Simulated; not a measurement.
# Hf3Te2: a trial structure relaxed, part 4 of 4

The task: take a trial cell of Hf3Te2 to zero force and stress.

DFT PBE, scalar-relativistic, plane waves, PAW.

## Step 6: Changed: ecutwfc 600 eV, xc revpbe, occupations.method fermi_dirac, occupations.width 0.01

Input file input.yaml:

```yaml
crystal:
  lattice:
    - [4.8278396104, 0.0, 0.0]
    - [-2.4139198052, 4.181031748, 0.0]
    - [0.0, 0.0, 6.0033861469]
  atoms:
    - { symbol: Hf, position: [0.3333333333, 0.6666666667, 0.6729700211] }
    - { symbol: Hf, position: [0.6666666667, 0.3333333333, 0.3270299789] }
    - { symbol: Hf, position: [0.0, 0.0, 0.0] }
    - { symbol: Te, position: [0.3333333333, 0.6666666667, 0.1922742645] }
    - { symbol: Te, position: [0.6666666667, 0.3333333333, 0.8077257355] }
basis:
  ecutwfc: "600 eV"
kpoints:
  mp_grid: { grid: [12, 12, 6] }
hamiltonian:
  xc: revpbe
scf:
  occupations: { method: fermi_dirac, width: 0.01 }
output:
  forces: true
  eigenvalues: true
  stress: true
```

Started as:

```bash
$ dft run input.yaml --threads 1 --pin off --max-ram 2560MiB --backend cpu --events-out ev --progress --plain --runs-dir out
```

What it wrote, shortened:

```text
Warning: RAYON_NUM_THREADS=1 ignored (pool sized by the plan → 1); use --threads N
[...]
Pseudopotentials: kind: paw
Pseudopotential: Hf, paw, valence charge 26, recommended cutoff 420 eV (normal), Hf.paw
Pseudopotential: Te, paw, valence charge 16, recommended cutoff 420 eV (normal), Te.paw
Functional definition: revPBE
[...]
Crystal: 5 atoms, lattice volume = 121.180 Å³
[...]
  atom   2  Hf    -0.00000000    -0.00000000     0.02727548
  atom   3  Hf     0.00000000     0.00000000     0.00000000
  atom   4  Te    -0.00000000    -0.00000000    -0.01319889
  atom   5  Te    -0.00000000     0.00000000     0.01319889
[...]
--- Stress (GPa, compression-positive) ---
        1.586287      -0.000000       0.000000
        0.000000       1.586287       0.000000
        0.000000      -0.000000       1.483734
  P = ⅓ Tr σ = 1.5521 GPa (15.521 kbar)
--- Band table (eV; the first three rows and the last of 100) ---
[...]
```

Wall time 71 s (1 thread of Arm Neoverse V1, shared host); peak memory 1.1 GiB.

| run | ending | energy change | pressure (GPa) | gap (eV) | force (eV/Å) | cycles | time |
| --- | --- | --- | --- | --- | --- | --- | --- |
| step 5 | converged | - | 0.0 | 0.00 | 0.00 | - | 5.5 min |
| variant | converged | not comparable | 1.6 | 0.00 | 0.03 | 8 | 71 s |

A change of functional puts the total energy on another scale; the pressure goes from 0.0 to 1.6 GPa and the largest force goes from 0.00 to 0.03 eV/Å. The cutoff and smearing changed too.

## Step 7: Outcome

This closing draws on all 4 parts. Changes of volume or cell count from the first structure of part 1.

```
                              quantity                                                                       value
symmetry at the end (tolerance 0.05 Å)                                                 space group P-3m1 (No. 164)
                     conventional cell  a = 4.828 Å, b = 4.828 Å, c = 6.003 Å, α = 90.00°, β = 90.00°, γ = 120.00°
                                volume                                                               24.24 Å³/atom
              energy over the elements                                                               -0.05 eV/atom
                       gap on the mesh                                                                none (metal)
```

In words: The space group P-3m1 (No. 164) is kept, and the volume per atom shrinks by 20.1 % from the first guess. The formation energy of this structure is too near zero to say whether it is bound against the elements. No finished test with a distortion of lower symmetry is shown, so the end may be a saddle point. The runs treat Hf, Te without spin-orbit coupling.
